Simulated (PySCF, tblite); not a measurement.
# C3H7ClGeO2: geometry, infrared bands and NMR shifts

What infrared bands and NMR shifts should C3H7ClGeO2 (`Cl[CH2][GeH]1[O]CC[O]1`) show?

Programs: tblite 0.8.0 and PySCF 2.14.0, with density-fitted response routines of our own. Each step states its level of theory. These are calculated values for one molecule in the gas phase, unless marked as measured. Atoms count from 0, in the outputs and in this text.

## (1) Starting geometry

14 atoms, charge 0, multiplicity 1; geometry from: force field or distance geometry start.

Bonds of the start (Å): Cl0–C1 1.78, C1–Ge2 1.92, Ge2–O3 1.80, O3–C4 1.37, C4–C5 1.50, C5–O6 1.41, O6–Ge2 1.81, C1–H7 1.13, C1–H8 1.08, Ge2–H9 1.54, C4–H10 1.12, C4–H11 1.12, C5–H12 1.11, C5–H13 1.10.

## (2) Optimising the geometry with GFN2-xTB

The job: settings as JSON, then the geometry in Å.

```
{"job": {"kind": "relax", "xc": "GFN2-xTB", "basis": "xTB"}, "charge": 0, "multiplicity": 1}
Cl     3.519900    -1.168100    -0.120300
C      2.293300     0.104800    -0.350600
Ge     0.583700    -0.697200    -0.012400
O     -0.278600     0.055500     1.378800
C     -1.301000     0.716400     0.750600
C     -1.757800    -0.082700    -0.440000
O     -0.642800    -0.277300    -1.279700
H      2.561500     0.914800     0.393300
H      2.313300     0.565100    -1.332900
H      0.607200    -2.208400     0.260000
H     -1.037300     1.769600     0.472100
H     -2.172900     0.767600     1.448800
H     -2.451100     0.573900    -1.013000
H     -2.238200    -1.034600    -0.177000
```

On the command line:

```sh
$ OMP_NUM_THREADS=1 python probes_run.py task.json out
```

One launch serves the whole session: the jobs run in the order shown.

The log of the run:

```text
step      E/eV     max force
  0    -669.52979    2.643
  1    -669.74119    0.790
  2    -669.80522    0.730
  3    -669.86914    0.471
  4    -669.89706    0.406
  5    -669.91498    0.313
  6    -669.93013    0.293
  7    -669.94579    0.342
  8    -669.95668    0.280
  9    -669.96275    0.228
 10    -669.96687    0.173
 11    -669.97094    0.236
 12    -669.97597    0.302
 13    -669.98111    0.234
 14    -669.98470    0.145
 15    -669.98711    0.154
 16    -669.98964    0.182
 17    -669.99222    0.194
 18    -669.99439    0.123
 19    -669.99626    0.132
 20    -669.99818    0.176
 21    -670.00036    0.160
 22    -670.00240    0.141
 23    -670.00388    0.089
 24    -670.00512    0.095
 25    -670.00657    0.126
 26    -670.00828    0.132
 27    -670.00971    0.093
 28    -670.01057    0.080
 29    -670.01109    0.060
 30    -670.01157    0.082
 31    -670.01209    0.081
 32    -670.01254    0.054
 33    -670.01293    0.054
 34    -670.01335    0.062
 35    -670.01386    0.078
 36    -670.01448    0.071
 37    -670.01512    0.078
 38    -670.01572    0.058
 39    -670.01624    0.052
 40    -670.01670    0.055
 41    -670.01714    0.060
 42    -670.01752    0.060
 43    -670.01783    0.041
 44    -670.01809    0.036
 45    -670.01830    0.031
 46    -670.01845    0.034
 47    -670.01855    0.027
 48    -670.01861    0.023
 49    -670.01865    0.020
 50    -670.01868    0.019
 51    -670.01870    0.009
```

Relaxation path: (not every step is listed)

```
step  energy from step 0 (eV)  largest force (eV/Å)
   0                   0.0000                2.6435
   1                  -0.2114                0.7895
   2                  -0.2754                0.7304
   3                  -0.3393                0.4711
   4                  -0.3673                0.4058
   5                  -0.3852                0.3133
   6                  -0.4003                0.2933
   7                  -0.4160                0.3419
   8                  -0.4269                0.2799
  11                  -0.4411                0.2358
  14                  -0.4549                0.1445
  17                  -0.4624                0.1943
  20                  -0.4684                0.1758
  23                  -0.4741                0.0891
  26                  -0.4785                0.1323
  29                  -0.4813                0.0595
  32                  -0.4827                0.0541
  35                  -0.4841                0.0783
  38                  -0.4859                0.0581
  41                  -0.4873                0.0605
  44                  -0.4883                0.0361
  46                  -0.4887                0.0335
  47                  -0.4888                0.0271
  48                  -0.4888                0.0231
  49                  -0.4889                0.0196
  50                  -0.4889                0.0187
  51                  -0.4889                0.0093
```

Close pairs (by a distance rule), those that changed most:

```
  bond  before (Å)  after (Å)  change (Å)
C1–Ge2       1.918      2.006      +0.087
 C1–H7       1.132      1.088      -0.044
 O3–C4       1.370      1.414      +0.044
 C4–C5       1.505      1.538      +0.033
Ge2–O6       1.813      1.786      -0.027
C4–H10       1.121      1.094      -0.027
C4–H11       1.118      1.092      -0.027
C5–H12       1.114      1.092      -0.022
```

The end geometry stands in the next job.

## (3) Infrared spectrum with GFN2-xTB

The job: settings as JSON, then the geometry in Å.

```
{"job": {"kind": "ir", "xc": "GFN2-xTB", "basis": "xTB"}, "charge": 0, "multiplicity": 1}
Cl     3.640473    -1.128185    -0.231663
C      2.379800     0.097514    -0.407181
Ge     0.636146    -0.753152     0.101335
O     -0.309066     0.073357     1.369999
C     -1.453412     0.699429     0.824935
C     -1.804192     0.024711    -0.511736
O     -0.609811    -0.406742    -1.130174
H      2.630732     0.929929     0.246192
H      2.373701     0.430087    -1.442044
H      0.786739    -2.213558     0.473300
H     -1.242292     1.761118     0.665686
H     -2.271054     0.597908     1.540985
H     -2.301461     0.722381    -1.188122
H     -2.456980    -0.835268    -0.333679
```

The log of the run:

```text
mode    cm-1     km/mol
  1      23.3      1.47
  2      71.2      0.21
  3     113.2      0.76
  4     143.8     11.09
  5     171.9      0.37
  6     203.6     27.37
  7     370.8     66.47
  8     465.5     86.21
  9     519.4     21.34
 10     533.7     47.96
 11     578.5     78.86
 12     633.1     35.93
 13     657.6     71.43
 14     693.0     79.24
 15     714.5     54.59
 16     887.1     17.30
 17     931.5     47.55
 18    1036.9      6.70
 19    1057.1      5.92
 20    1058.9    146.04
 21    1111.8     48.73
 22    1137.9      3.93
 23    1191.8      0.23
 24    1197.3      6.20
 25    1296.2      3.39
 26    1316.5      3.14
 27    1379.9      3.37
 28    1471.2      0.51
 29    1482.4      0.79
 30    1865.8    251.18
 31    2918.1      6.93
 32    2929.9     85.28
 33    2965.4     30.58
 34    2968.1     58.62
 35    2983.3      0.39
 36    2993.1      0.17
```

Hardware: 1 thread of Intel Xeon at 2.50GHz, shared host.

Which atoms move in the most intense modes:

| cm⁻¹ | km/mol | atoms |
| --- | --- | --- |
| 371 | 66.5 | Ge2 39 %, O6 16 %, O3 14 %, C4 12 % |
| 466 | 86.2 | O6 31 %, O3 30 %, Ge2 20 % |
| 578 | 78.9 | O6 46 %, O3 37 % |
| 658 | 71.4 | H9 81 % |
| 693 | 79.2 | H7 30 %, H8 29 %, C1 22 % |
| 1059 | 146.0 | C5 31 %, C4 30 %, O6 12 %, O3 11 % |
| 1866 | 251.2 | H9 98 % |
| 2930 | 85.3 | H10 51 %, H13 41 % |

## (4) NMR shieldings: PBE0/pcSseg-1

The job, as its differences from that of step 3:

```diff
@@ -1,2 +1,2 @@
-{"job": {"kind": "ir", "xc": "GFN2-xTB", "basis": "xTB"}, "charge": 0, "multiplicity": 1}
+{"job": {"kind": "nmr", "xc": "PBE0", "basis": "pcSseg-1"}, "charge": 0, "multiplicity": 1}
 Cl     3.640473    -1.128185    -0.231663
```

Method: GIAO PBE0/pcSseg-1 NMR shielding, non-relativistic, gas phase.

The log of the run:

```text
coarse grid: 56936 points
cycle   1  E = -2805.0174343007  dE =  2.513e-01  |g| = 1.270e+00  |ddm| = 3.517e+00
cycle   2  E = -2804.6697192501  dE =  3.477e-01  |g| = 1.865e+00  |ddm| = 2.042e+00
cycle   3  E = -2805.2111731442  dE = -5.415e-01  |g| = 2.217e-01  |ddm| = 1.470e+00
cycle   4  E = -2805.2191917785  dE = -8.019e-03  |g| = 7.699e-02  |ddm| = 1.853e-01
cycle   5  E = -2805.2198689290  dE = -6.772e-04  |g| = 1.164e-02  |ddm| = 5.706e-02
cycle   6  E = -2805.2198918162  dE = -2.289e-05  |g| = 3.998e-03  |ddm| = 1.351e-02
cycle   7  E = -2805.2198953176  dE = -3.501e-06  |g| = 1.059e-03  |ddm| = 4.309e-03
final grid: 118432 points
cycle   8  E = -2805.2199242523  dE =  1.901e-07  |g| = 1.430e-03  |ddm| = 2.329e-03
cycle   9  E = -2805.2199237135  dE =  5.388e-07  |g| = 2.063e-03  |ddm| = 2.884e-03
cycle  10  E = -2805.2199247504  dE = -1.037e-06  |g| = 1.090e-04  |ddm| = 1.709e-03
cycle  11  E = -2805.2199247524  dE = -1.970e-09  |g| = 2.627e-05  |ddm| = 9.288e-05
cycle  12  E = -2805.2199247525  dE = -1.196e-10  |g| = 7.256e-06  |ddm| = 2.302e-05
converged SCF energy = -2805.2199247525

GIAO shielding tensors (ppm)
atom      isotropic    diamagn.    paramagn.     s11        s22        s33       span
  0 Cl     933.614    1144.267    -210.652    856.331    858.505   1086.007    229.676
  1 C      151.354     250.752     -99.398    130.206    146.481    177.375     47.169
  2 Ge    1221.024    2755.898   -1534.874   1183.118   1228.470   1251.484     68.366
  3 O      289.602     402.204    -112.602    250.708    278.406    339.694     88.986
  4 C      117.712     244.164    -126.451     86.909    106.763    159.466     72.557
  5 C      117.276     243.586    -126.310     84.123    107.696    160.010     75.886
  6 O      286.978     402.035    -115.057    249.818    277.733    333.383     83.564
  7 H       28.429      29.524      -1.095     22.140     28.652     34.495     12.355
  8 H       28.412      29.537      -1.125     22.025     28.718     34.493     12.468
  9 H       25.755      27.842      -2.088     18.917     21.120     37.226     18.309
 10 H       27.861      30.138      -2.277     22.405     25.584     35.595     13.191
 11 H       27.519      28.329      -0.810     23.108     25.461     33.987     10.879
 12 H       27.471      28.626      -1.155     23.034     25.452     33.926     10.891
 13 H       27.762      28.961      -1.199     22.066     25.490     35.731     13.665
```

It took 74 s on 1 thread of Intel Xeon at 2.50GHz, shared host; peak memory 0.77 GiB.

Shifts follow as δ = σ(reference) − σ, with reference shieldings (ppm) from runs at the same level and on the same kind of geometry: 1H TMS 31.72, 13C TMS 186.9, 17O H2O 336.1, 73Ge GeMe4 1331, 35Cl HCl 950. The references are single molecules in the gas phase, so shifts against H2O, NH3, PH3, H3PO4 or CFCl3 are not on the usual liquid scales and can be off by tens of ppm. Atoms listed in one row are averaged.

```
   atoms                                                     environment  σ (ppm)  δ (ppm)
  C4, C5                                             sp3 CH2 bonded to O    117.5     69.4
      C1                                     sp3 CH2 bonded to Cl and Ge    151.4     35.6
      H9  hydrogen on a germanium bonded to C, 2 O, in a 5-membered ring    25.75     5.96
H11, H13                              hydrogen on an sp3 CH2 bonded to O    27.64     4.08
H10, H12                              hydrogen on an sp3 CH2 bonded to O    27.67     4.05
  H7, H8                      hydrogen on an sp3 CH2 bonded to Cl and Ge    28.42     3.30
     Cl0                                            chlorine bonded to C      934       16
     Ge2             germanium bonded to C, 2 O, H, in a 5-membered ring     1221      110
  O3, O6                    oxygen bonded to C, Ge, in a 5-membered ring    288.3     47.8
```

The run also stored atomic charges by several schemes (e):

| atoms | Mulliken | IAO | Hirshfeld | ESP fit |
| --- | --- | --- | --- | --- |
| Cl0 | -0.15 | -0.08 | -0.07 | -0.11 |
| C1 | -0.48 | -0.52 | -0.11 | -0.57 |
| Ge2 | 1.09 | 1.17 | 0.51 | 1.01 |
| O3, O6 | -0.71 | -0.62 | -0.27 | -0.54 |
| C4, C5 | 0.06 | -0.07 | -0.01 | 0.08 |

Mayer bond orders: Cl0–C1 0.95, C1–Ge2 0.84, Ge2–O3 0.85, O3–C4 0.90, C4–C5 1.03, C5–O6 0.90, O6–Ge2 0.84.

Ring of atoms Ge2, O3, C4, C5, O6: NICS(0) -8.4, NICS(1) -3.3, NICS(1)zz -5.8 ppm (means of both faces).

## (5) Results

| quantity | value |
| --- | --- |
| strongest single infrared mode (GFN2-xTB) | 1866 cm⁻¹, 251 km/mol |
| zero-point energy (GFN2-xTB) | 60.1 kcal/mol |
| 13C shifts against TMS (PBE0/pcSseg-1, means over atoms taken as alike) | 69.4, 35.6 ppm |
| 1H shifts against TMS (PBE0/pcSseg-1, means over atoms taken as alike) | 5.96, 4.08, 4.05, 3.30 ppm |
| 35Cl shifts against HCl (PBE0/pcSseg-1) | 16 ppm |
| 73Ge shifts against GeMe4 (PBE0/pcSseg-1) | 110 ppm |
| 17O shifts against H2O (PBE0/pcSseg-1, means over atoms taken as alike) | 47.8 ppm |

**Reading.** Relaxing lowered the energy by 0.489 eV in 51 steps; the close pair that moved most is C1–Ge2, from 1.918 to 2.006 Å. No mode is imaginary among the 36: a minimum at this level. The strongest single mode, at 1866 cm⁻¹, moves mainly H9. GFN2-xTB is a fitted tight-binding method: band positions and strengths are rough. Its intensities can rank the bands wrongly. C4, C5 (mean) (sp3 CH2 bonded to O) lies farthest downfield among carbon, at 69.4 ppm; pulled downfield by the heteroatom. At PBE0/pcSseg-1: The largest span, 230 ppm, is at Cl0, where the paramagnetic term is -211 ppm. Spin-orbit coupling is left out, which matters for shieldings and couplings at and beside the heavy atoms.
